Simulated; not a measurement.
**C3H7BO: vertical spin-state energies, by script**

Which spin state of C3H7BO lies lowest at this geometry? The task is vertical spin-state energies, for C3H7BO. SMILES: BC(O)=CC.

Computed with an electronic-structure code through its Python package. Level of theory: r2SCAN0/cc-pVDZ.

## Step 1: The structure

Bond lengths: B1–C2 1.526 Å, C2–O3 1.402 Å, C2–C4 1.396 Å, C4–C5 1.502 Å, B1–H6 1.214 Å, B1–H7 1.197 Å, O3–H8 0.969 Å, C4–H9 1.043 Å, C5–H10 1.088 Å, C5–H11 1.077 Å, C5–H12 1.132 Å. Angles (14 of 16 angles, heavy atoms first): B1–C2–O3 119.6°, B1–C2–C4 118.7°, O3–C2–C4 121.7°, C2–C4–C5 118.7°, C2–B1–H6 123.5°, C2–B1–H7 121.6°, C2–O3–H8 120.4°, C2–C4–H9 117.4°, C5–C4–H9 123.6°, C4–C5–H10 112.0°, C4–C5–H11 107.0°, C4–C5–H12 107.4°, H6–B1–H7 114.6°, H10–C5–H11 111.9°.

No structure file is read: the coordinates are typed or built in the script.

## Step 2: Script

File run_spin.py:

```python
"""Gap between spin states of C3H7BO at one geometry."""

import dft as az

GEOMETRY = """
B    -0.70880    1.60820    1.00540
C    -0.39830    0.24250    0.39920
O    -1.12200   -0.88250    0.81970
C     0.64780    0.14010   -0.51880
C     0.94930   -1.20240   -1.12120
H    -0.18180    2.63930    0.63930
H    -1.58630    1.75420    1.80570
H    -1.78810   -0.80390    1.51920
H     1.11890    1.02360   -0.81120
H     0.07520   -1.63880   -1.60060
H     1.75920   -1.06050   -1.81650
H     1.31180   -1.87500   -0.28610
"""


def main() -> None:
    mol = az.Crystal.molecule()
    for line in GEOMETRY.strip().splitlines():
        symbol, *xyz = line.split()
        mol = mol.atom(symbol, [float(v) for v in xyz])

    job = mol.calculation().basis(gaussian="cc-pVDZ").functional("r2scan0")
    found = {}
    for unpaired in [0, 2]:
        report = job.spin("collinear", total=unpaired).run().report
        s = unpaired / 2
        found[unpaired] = report["free_energy_ev"]
        print(f"2S+1 = {unpaired + 1}: E = {found[unpaired]:.5f} eV, <S^2> = {abs(report['mean_field']['state']['spin_squared']):.3f} (pure state {s * (s + 1):.2f})")
    lowest = min(found, key=found.get)
    for unpaired, e in found.items():
        print(f"multiplicity {unpaired + 1}: {(e - found[lowest]):.3f} eV above the lowest")


if __name__ == "__main__":
    main()
```

## Step 3: Running it

Command:

```console
> python run_spin.py
```

Log:

```text
2S+1 = 1: E = -5943.19925 eV, <S^2> = 0.000 (pure state 0.00)
2S+1 = 3: E = -5940.90443 eV, <S^2> = 2.011 (pure state 2.00)
multiplicity 1: 0.000 eV above the lowest
multiplicity 3: 2.295 eV above the lowest
```

It took 37 s on 1 thread of Arm Neoverse V1, shared host; peak memory 0.5 GiB.

## Step 4: The runs side by side

The 2 runs, in the order started:

| run | 2S+1 | energy from run 1 (eV) | <S²> | SCF cycles | CPU time (s) |
| --- | --- | --- | --- | --- | --- |
| 1 | 1 | 0.0000 | 0.00 | 25 | 24 |
| 2 | 3 | 2.2948 | 2.01 | 21 | 13 |

## Step 5: What came out

| quantity | value |
| --- | --- |
| runs compared | 2 |
| lowest | run 1 (2S+1 = 1) |
| next above it by | 2.295 eV |

**Reading.** In order: multiplicity 1 (+0.00 eV) and multiplicity 3 (+2.29 eV), all at the one geometry. The geometry is a force-field or estimated start, not a minimum of this method, and the basis set is short of its limit. All parts are taken at fixed geometry, without zero-point energy.
